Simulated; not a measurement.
**RaF2: convergence with xc grid**

Input of the first run (xc grid 1); the others differ in this setting and in those tied to it:

File input.yaml:

```yaml
crystal:
  lattice:
    - [0.0, 3.184, 3.184]
    - [3.184, 0.0, 3.184]
    - [3.184, 3.184, 0.0]
  atoms:
    - { symbol: Ra, position: [0.0, 0.0, 0.0] }
    - { symbol: F, position: [0.75, 0.75, 0.75] }
    - { symbol: F, position: [0.25, 0.25, 0.25] }
kpoints:
  mp_grid: { grid: [7, 7, 7] }
scf:
  occupations: { method: fermi_dirac, width: 0.05 }
hamiltonian:
  xc: pbe
  pseudopotentials: { kind: all_electron, lapw: { basis_error: 0.001 } }
output:
  forces: true
  stress: true
  eigenvalues: true
basis:
  xc_grid: 1
```

Potentials or basis: all-electron LAPW, scalar-relativistic.

Launch:

```bash
$ dft run input.yaml --threads 2 --pin off --max-ram 6144MiB --backend cpu --events-out ev --progress --plain --runs-dir out
```

Hardware: 2 threads of Intel(R) Xeon(R) Platinum 8488C (Sapphire Rapids) (shared host).

| xc grid | energy less the tightest run, at zero smearing (meV/atom) | SCF cycles | CPU time (s) | peak memory (GiB) |
| --- | --- | --- | --- | --- |
| 1 | 0.00 | 8 | 10 | 0.34 |
| 2 | 0.00 | 8 | 9 | 0.33 |
| 3 | 0.00 | 8 | 10 | 0.35 |
| 4 | 0.00 | 8 | 8.9 | 0.35 |

Against the tightest run, the energy stays within 1 meV/atom from 1 on. The tightest run that finished is the yardstick and may itself not be fully converged.

Caveat, for the tightest run too: spin-orbit coupling is left out, which moves the levels of the heavy elements; an odd mesh through Γ misses points on the zone boundary, where band edges often lie.
